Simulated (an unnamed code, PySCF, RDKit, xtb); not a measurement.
# Which structure has the formula InSiHBrOF?, part 2 of 2

Only the formula InSiHBrOF is given. Aim: find the structure of lowest free energy at 298.15 K, then its properties.

xtb, the unnamed code and PySCF; isolated molecules.

### 11 c212a at MP2/def2-TZVPP

Contents of input.yaml:

```yaml
basis:
  gaussian:
    orbitals: def2-TZVPP
crystal:
  periodic: [false, false, false]
  atoms:
    - {symbol: Br, position_ang: [-2.487014, -0.288223, 0.542304]}
    - {symbol: F, position_ang: [-0.009376, 1.254530, -0.501704]}
    - {symbol: In, position_ang: [0.086917, -2.014616, 2.344857]}
    - {symbol: O, position_ang: [0.517407, -1.204689, 0.437370]}
    - {symbol: Si, position_ang: [-0.452659, -0.300126, -0.458721]}
    - {symbol: H, position_ang: [-0.656498, -0.734257, -1.856580]}
correlation:
  method: mp2
  frozen_orbitals: {O: 1, H: 0, Br: 9, Si: 5, F: 1, In: 4}
```

On the command line:

```console
$ dft run input.yaml --threads 2 --pin off --max-ram 4350MiB --events-out events.jsonl --progress --plain --runs-dir runs
```

Output:

```text
Warning: RAYON_NUM_THREADS=2 ignored (pool sized by the plan → 2); use --threads N
Functional definition: HF
  name "HF"
  exchange = exact_x
  correlation = 0
1550 factors; integrals over basis functions are off by at most 7.5e-4 eV
mean field evaluation 1: about -87772.5253 eV, gradient 5.1e1 eV
mean field evaluation 2: about -87772.7344 eV, gradient 5.2e1 eV
mean field evaluation 4: about -87777.6509 eV, gradient 3.9e0 eV
mean field evaluation 8: about -87777.7292 eV, gradient 3.3e-1 eV
mean field evaluation 16: about -87777.7302 eV, gradient 1.7e-6 eV
mean field -87777.73023194 eV, -3225.7720881412 hartree, gradient 1.7e-6 eV, S^2 0.000000; 0 other end points of the search recorded, 0 dependent functions left out
20 core orbitals not correlated: weight in the atoms' cores, before any rotation towards them, 1.000 or more for the frozen orbitals, at most 0.000 for the correlated occupied ones
reference -87777.73023194 eV, -3225.7720881412 hartree; 24, 24 occupied and 172, 172 virtual orbitals, 1550 factors
second order -31.12150418 eV of doubles, -0.00000000 eV of singles
Total energy: -87808.85173612 eV, -3226.9157823250 hartree
```

Wall time 6 s (2 threads of Arm Neoverse V2, shared host); peak memory 0.6 GiB.

### 12 Free energies and the winner

Energies in kcal/mol from c212a; G adds the thermal terms to the CCSD(T)/def2-SVP + MP2/def2-TZVPP - MP2/def2-SVP energy. The columns left of the relaxed level are at the tight-binding geometries.

```tsv
label	SMILES	spin	GFN2-xTB	HF/STO-3G	r2SCAN-D4/def2-SVP	PBE0-D3(BJ)/def2-SVP	HF/def2-SVP	MP2/def2-SVP	CCSD(T)/def2-SVP + MP2/def2-TZVPP - MP2/def2-SVP	G	share at equilibrium	T1
c212a	F[Si@H](Br)[O][In]	singlet	0.0	0.0	0.0	0.0	0.0	0.0	0.0	0.0	100.0 %	0.011
```

Lowest found: c212a, `F[Si@H](Br)[O][In]`, a singlet of point group C1. Bond lengths: In3–O4 2.117 Å, Br1–Si5 2.267 Å, F2–Si5 1.617 Å, O4–Si5 1.601 Å, Si5–H6 1.478 Å. Angles: In3–O4–Si5 126.7°, Br1–Si5–F2 104.6°, Br1–Si5–O4 107.4°, F2–Si5–O4 113.1°, Br1–Si5–H6 107.2°, F2–Si5–H6 107.2°, O4–Si5–H6 116.6°.

```xyz
6

Br   -2.4870   -0.2882    0.5423
F    -0.0094    1.2545   -0.5017
In    0.0869   -2.0146    2.3449
O     0.5174   -1.2047    0.4374
Si   -0.4527   -0.3001   -0.4587
H    -0.6565   -0.7343   -1.8566
```

### 13 Density, orbitals and dipole (PBE0/def2-TZVPD)

input.yaml: that of step 11 with these lines changed.

```diff
@@ -1,4 +1 @@
-basis:
-  gaussian:
-    orbitals: def2-TZVPP
 crystal:
@@ -12,4 +9,5 @@
     - {symbol: H, position_ang: [-0.656498, -0.734257, -1.856580]}
-correlation:
-  method: mp2
-  frozen_orbitals: {O: 1, H: 0, Br: 9, Si: 5, F: 1, In: 4}
+basis:
+  gaussian: {orbitals: def2-TZVPD}
+hamiltonian: {xc: pbe0}
+output: {forces: true, orbitals: {seedname: orbitals}}
```

On the command line:

```console
$ dft run input.yaml --threads 2 --pin off --max-ram 4350MiB --events-out events.jsonl --progress --plain --runs-dir runs
```

Output (excerpt; [...] marks lines left out):

```text
Warning: RAYON_NUM_THREADS=2 ignored (pool sized by the plan → 2); use --threads N
Functional definition: PBE0
  name "PBE0"
[...]
1713 factors; their error is unknown
[...]
mean field -87870.37958298 eV, -3229.1768889919 hartree, gradient 2.4e-5 eV, S^2 0.000000; 0 other end points of the search recorded, 0 dependent functions left out
[...]
reference -87870.37962936 eV, -3229.1768906966 hartree; 44, 44 occupied and 201, 201 virtual orbitals, 1713 factors
Total energy: -87870.37962936 eV, -3229.1768906966 hartree
Atom 0 at    -2.487014    -0.288223     0.542304 Å, force     0.083213     0.014408    -0.053463 eV/Å
Atom 1 at    -0.009376     1.254530    -0.501704 Å, force    -0.221427    -0.790902    -0.009198 eV/Å
Atom 2 at     0.086917    -2.014616     2.344857 Å, force     0.025099     0.086283    -0.201502 eV/Å
Atom 3 at     0.517407    -1.204689     0.437370 Å, force    -0.464370     0.364360    -0.306359 eV/Å
Atom 4 at    -0.452659    -0.300126    -0.458721 Å, force     0.527181     0.285741     0.462472 eV/Å
Atom 5 at    -0.656498    -0.734257    -1.856580 Å, force     0.050305     0.040110     0.108049 eV/Å
Dipole moment:     0.137083    -0.565506     0.503834 e Å
```

Wall time 11 s (2 threads of Arm Neoverse V2, shared host); peak memory 0.98 GiB.

### 14 Frequencies after a tight-binding relaxation (GFN2-xTB)

Contents of start.xyz:

```xyz
6
c212a
Br    -2.487014    -0.288223     0.542304
F     -0.009376     1.254530    -0.501704
In     0.086917    -2.014616     2.344857
O      0.517407    -1.204689     0.437370
Si    -0.452659    -0.300126    -0.458721
H     -0.656498    -0.734257    -1.856580
```

On the command line:

```console
$ xtb start.xyz --gfn 2 --ohess tight
```

Output (excerpt; [...] marks lines left out):

```text
* xtb version 6.7.1
[...]
          :  # basis functions                  39          :
[...]
          :  # electrons                        28          :
[...]
          :  Hamiltonian                  GFN2-xTB          :
[...]
          :  net charge                          0          :
          :  unpaired electrons                  0          :
[...]
   *** convergence criteria satisfied after 16 iterations ***
[...]
   *** GEOMETRY OPTIMIZATION CONVERGED AFTER 11 ITERATIONS ***
[...]
   *** convergence criteria satisfied after 3 iterations ***
[...]
         ::                     SUMMARY                     ::
         :::::::::::::::::::::::::::::::::::::::::::::::::::::
         :: total energy             -16.607110493835 Eh    ::
         :: gradient norm              0.000148700762 Eh/a0 ::
         :: HOMO-LUMO gap              5.878198067302 eV    ::
         ::.................................................::
         :: SCC energy               -16.660688417344 Eh    ::
         :: -> isotropic ES            0.073663085842 Eh    ::
         :: -> anisotropic ES         -0.002652246581 Eh    ::
         :: -> anisotropic XC         -0.018546827652 Eh    ::
         :: -> dispersion             -0.005387480748 Eh    ::
         :: repulsion energy           0.053577923509 Eh    ::
         :: add. restraining           0.000000000000 Eh    ::
         :: total charge               0.000000000000 e     ::
         :::::::::::::::::::::::::::::::::::::::::::::::::::::
[...]
        14        2.0000           -0.4144519             -11.2778 (HOMO)
        15                         -0.1984320              -5.3996 (LUMO)
[...]
     #   Z          covCN         q      C6AA      α(0)
     1  35          1.495    -0.277   192.832    22.390
     2   9          0.706    -0.271    12.011     4.092
     3  49          1.616     0.478   359.800    42.677
     4   8          1.394    -0.513    23.488     6.526
     5  14          3.528     0.631    96.403    18.945
     6   1          0.925    -0.048     4.052     3.148
[...]
          | TOTAL ENERGY              -16.607110493843 Eh   |
          | TOTAL ENTHALPY            -16.582535199622 Eh   |
          | TOTAL FREE ENERGY         -16.625675912816 Eh   |
          | GRADIENT NORM               0.000148823960 Eh/α |
[...]
```

### 15 Electronic excitations (TD-PBE0/def2-SVPD)

An in-house driver calls PySCF's response routines at TD-PBE0/def2-SVPD; it has no typed input.

Output:

```text
coarse grid: 34784 points
cycle   1  E = -3225.0528805789  dE = -1.849e+01  |g| = 2.938e+00  |ddm| = 1.422e+01
cycle   2  E = -3143.1235676312  dE =  8.193e+01  |g| = 1.038e+01  |ddm| = 2.122e+01
cycle   3  E = -3228.3340964998  dE = -8.521e+01  |g| = 9.043e-01  |ddm| = 1.970e+01
cycle   4  E = -3228.4447017939  dE = -1.106e-01  |g| = 7.930e-01  |ddm| = 2.459e+00
cycle   5  E = -3228.5408186657  dE = -9.612e-02  |g| = 1.756e-01  |ddm| = 8.524e-01
cycle   6  E = -3228.5451577868  dE = -4.339e-03  |g| = 7.972e-02  |ddm| = 2.645e-01
cycle   7  E = -3228.5462162302  dE = -1.058e-03  |g| = 2.512e-02  |ddm| = 8.668e-02
cycle   8  E = -3228.5463531729  dE = -1.369e-04  |g| = 7.908e-03  |ddm| = 3.123e-02
cycle   9  E = -3228.5463650186  dE = -1.185e-05  |g| = 1.267e-03  |ddm| = 9.277e-03
cycle  10  E = -3228.5463653456  dE = -3.270e-07  |g| = 3.972e-04  |ddm| = 2.541e-03
final grid: 67232 points
cycle  11  E = -3228.5463950537  dE = -2.393e-08  |g| = 4.973e-04  |ddm| = 2.268e-03
cycle  12  E = -3228.5463950180  dE =  3.571e-08  |g| = 6.488e-04  |ddm| = 1.653e-03
cycle  13  E = -3228.5463951204  dE = -1.024e-07  |g| = 1.256e-04  |ddm| = 8.692e-04
cycle  14  E = -3228.5463951236  dE = -3.220e-09  |g| = 1.627e-05  |ddm| = 1.184e-04
cycle  15  E = -3228.5463951236  dE = -1.364e-11  |g| = 1.992e-06  |ddm| = 2.355e-05
converged SCF energy = -3228.5463951236

Static polarisability (au): isotropic 87.785, principal 72.631 87.675 103.050

Singlet excitations
state   eV       nm        f      main configurations
  1   5.1126    242.5   0.14168   H->L 0.93
  2   5.2550    235.9   0.20348   H->L+1 0.95
  3   5.5569    223.1   0.00566   H-1->L 0.91
  4   5.6728    218.6   0.03855   H-1->L+1 0.89
  5   5.8022    213.7   0.00099   H-2->L 0.58, H-2->L+1 0.34
  6   5.8480    212.0   0.01563   H-2->L+1 0.62, H-2->L 0.29
  7   6.2549    198.2   0.03413   H-3->L+1 0.67, H-3->L 0.20
  8   6.2611    198.0   0.01607   H-3->L 0.60, H-3->L+1 0.20

Triplet excitations (Tamm-Dancoff, eV): 3.6932 3.8256 5.4681
```

The roots found:

```tsv
excited state	energy (eV)	strength
1	5.113	0.1417
2	5.255	0.2035
3	5.557	0.0057
4	5.673	0.0386
5	5.802	0.0010
6	5.848	0.0156
7	6.255	0.0341
8	6.261	0.0161
```

### 16 The cation at the same geometry (PBE0/def2-TZVPD)

Contents of input.yaml:

```yaml
basis:
  gaussian:
    orbitals: def2-TZVPD
crystal:
  periodic: [false, false, false]
  atoms:
    - symbol: Br
      position_ang: [-2.487014, -0.288223, 0.542304]
    - symbol: F
      position_ang: [-0.009376, 1.254530, -0.501704]
    - symbol: In
      position_ang: [0.086917, -2.014616, 2.344857]
    - symbol: O
      position_ang: [0.517407, -1.204689, 0.437370]
    - symbol: Si
      position_ang: [-0.452659, -0.300126, -0.458721]
    - symbol: H
      position_ang: [-0.656498, -0.734257, -1.856580]
total_charge: 1
magnetization:
  spin_polarized: true
  initial_magnetization: 1
hamiltonian:
  xc: pbe0
```

On the command line:

```console
$ dft run input.yaml --threads 2 --pin off --max-ram 4350MiB --events-out events.jsonl --progress --plain --runs-dir runs
```

Output:

```text
Warning: RAYON_NUM_THREADS=2 ignored (pool sized by the plan → 2); use --threads N
Functional definition: PBE0
  name "PBE0"
  parameter a = 0.25
  parameter kappa = 0.804
  parameter beta = 0.06672455060314922
  exchange = (1 - a)*pbe_x(kappa = kappa, mu = beta*pi^2/3) + a*exact_x
  correlation = pbe_c(beta = beta)
1713 factors; their error is unknown
mean field evaluation 1: about -87841.0816 eV, gradient 7.4e1 eV
mean field evaluation 2: about -87591.0542 eV, gradient 1.9e2 eV
mean field evaluation 4: about -87858.1503 eV, gradient 2.5e1 eV
mean field evaluation 8: about -87860.3788 eV, gradient 5.8e-1 eV
mean field evaluation 16: about -87860.7575 eV, gradient 2.5e-2 eV
mean field evaluation 32: about -87860.7575 eV, gradient 4.2e-5 eV
mean field -87860.75753504 eV, -3228.8232852524 hartree, gradient 1.2e-5 eV, S^2 0.758589; 8 other end points of the search recorded, 0 dependent functions left out
reference -87860.75757849 eV, -3228.8232868491 hartree; 44, 43 occupied and 201, 202 virtual orbitals, 1713 factors
Total energy: -87860.75757849 eV, -3228.8232868491 hartree
```

Wall time 43 s (2 threads of Arm Neoverse V2, shared host); peak memory 1.4 GiB.

Difference from the parent: 9.62 eV.

### 17 The anion at the same geometry (PBE0/def2-TZVPD)

Contents of input.yaml:

```yaml
crystal:
  periodic: [false, false, false]
  atoms:
    - {symbol: Br, position_ang: [-2.487014, -0.288223, 0.542304]}
    - {symbol: F, position_ang: [-0.009376, 1.254530, -0.501704]}
    - {symbol: In, position_ang: [0.086917, -2.014616, 2.344857]}
    - {symbol: O, position_ang: [0.517407, -1.204689, 0.437370]}
    - {symbol: Si, position_ang: [-0.452659, -0.300126, -0.458721]}
    - {symbol: H, position_ang: [-0.656498, -0.734257, -1.856580]}
basis:
  gaussian: {orbitals: def2-TZVPD}
total_charge: -1
magnetization: {spin_polarized: true, initial_magnetization: 1}
hamiltonian: {xc: pbe0}
scf: {lower_state_search: off}
```

On the command line:

```console
$ dft run input.yaml --threads 2 --pin off --max-ram 4350MiB --events-out events.jsonl --progress --plain --runs-dir runs
```

Output (excerpt; [...] marks lines left out):

```text
Warning: RAYON_NUM_THREADS=2 ignored (pool sized by the plan → 2); use --threads N
Functional definition: PBE0
  name "PBE0"
[...]
1713 factors; their error is unknown
[...]
mean field -87870.75986785 eV, -3229.1908642031 hartree, gradient 8.8e-6 eV, S^2 0.753991; 0 other end points of the search recorded, 0 dependent functions left out
reference -87870.75991249 eV, -3229.1908658437 hartree; 45, 44 occupied and 200, 201 virtual orbitals, 1713 factors
Total energy: -87870.75991249 eV, -3229.1908658437 hartree
Checks for a lower state left out: stability, starts, cluster_reference, orbital_swaps, neighbouring_geometries, increment
```

It took 17 s on 2 threads of Arm Neoverse V2, shared host; peak memory 1.1 GiB.

Parent less the species with the added electron: 0.38 eV.

### 18 The triplet at the same geometry (PBE0/def2-TZVPD)

input.yaml: that of step 17 with these lines changed.

```diff
@@ -11,5 +11,3 @@
   gaussian: {orbitals: def2-TZVPD}
-total_charge: -1
-magnetization: {spin_polarized: true, initial_magnetization: 1}
-hamiltonian: {xc: pbe0}
-scf: {lower_state_search: off}
+magnetization: {spin_polarized: true, initial_magnetization: 2}
+hamiltonian: {xc: {name: PBE0}}
```

On the command line:

```console
$ dft run input.yaml --threads 2 --pin off --max-ram 4350MiB --events-out events.jsonl --progress --plain --runs-dir runs
```

Output:

```text
Warning: RAYON_NUM_THREADS=2 ignored (pool sized by the plan → 2); use --threads N
Functional definition: PBE0
  name "PBE0"
  parameter a = 0.25
  parameter kappa = 0.804
  parameter beta = 0.06672455060314922
  exchange = (1 - a)*pbe_x(kappa = kappa, mu = beta*pi^2/3) + a*exact_x
  correlation = pbe_c(beta = beta)
1713 factors; their error is unknown
mean field evaluation 1: about -87856.5374 eV, gradient 5.1e1 eV
mean field evaluation 2: about -87744.1445 eV, gradient 1.4e2 eV
mean field evaluation 4: about -87865.5521 eV, gradient 1.6e1 eV
mean field evaluation 8: about -87866.3051 eV, gradient 1.7e-1 eV
mean field evaluation 16: about -87866.6844 eV, gradient 3.1e-2 eV
mean field evaluation 32: about -87866.6851 eV, gradient 1.9e-4 eV
mean field -87866.68507725 eV, -3229.0411184106 hartree, gradient 7.1e-6 eV, S^2 2.004011; 3 other end points of the search recorded, 0 dependent functions left out
reference -87866.68512511 eV, -3229.0411201694 hartree; 45, 43 occupied and 200, 202 virtual orbitals, 1713 factors
Total energy: -87866.68512511 eV, -3229.0411201694 hartree
```

Wall time 58 s (2 threads of Arm Neoverse V2, shared host); peak memory 1.9 GiB.

It lies 3.69 eV above the singlet.

### 19 Summary of results

The summary covers parts 1 to 2.

| quantity | value |
| --- | --- |
| lowest structure found | F[Si@H](Br)[O][In], singlet, C1 |
| funnel | 51 starts, 26 minima at GFN2-xTB, 8 screening runs, 3 rescued, 3 relaxed, 1 ranked |
| harmonic wavenumbers, lowest and highest (PBE0-D3(BJ)/def2-SVP) | 28 and 2314 cm⁻¹ |
| rotational constants, same geometry | 0.06722, 0.02284, 0.01791 cm⁻¹ |
| dipole moment (PBE0/def2-TZVPD) | 3.70 D |
| HOMO energy (PBE0/def2-TZVPD) | -7.72 eV |
| LUMO energy (PBE0/def2-TZVPD) | -1.85 eV |
| HOMO–LUMO gap (PBE0/def2-TZVPD) | 5.87 eV |
| lowest excitation (TD-PBE0/def2-SVPD) | 5.11 eV (f = 0.142) |
| strongest of the states computed, same level | 5.25 eV (f = 0.203) |
| lowest triplet excitation, same level, Tamm-Dancoff | 3.69 eV |
| vertical ionisation energy | 9.62 eV |
| vertical electron affinity | 0.38 eV |
| vertical triplet less singlet | +3.69 eV |

What this shows: `F[Si@H](Br)[O][In]` comes out lowest. Only this structure reached the final ranking, so no rival was compared at the last level. Spin-orbit coupling, which matters for elements this heavy, is left out. 2 minima inside the window were never screened. The search is not exhaustive (a finite list of starts, one conformer a finalist), so a lower isomer can't be ruled out. Patterns outside the rules of the enumeration were met only by chance.
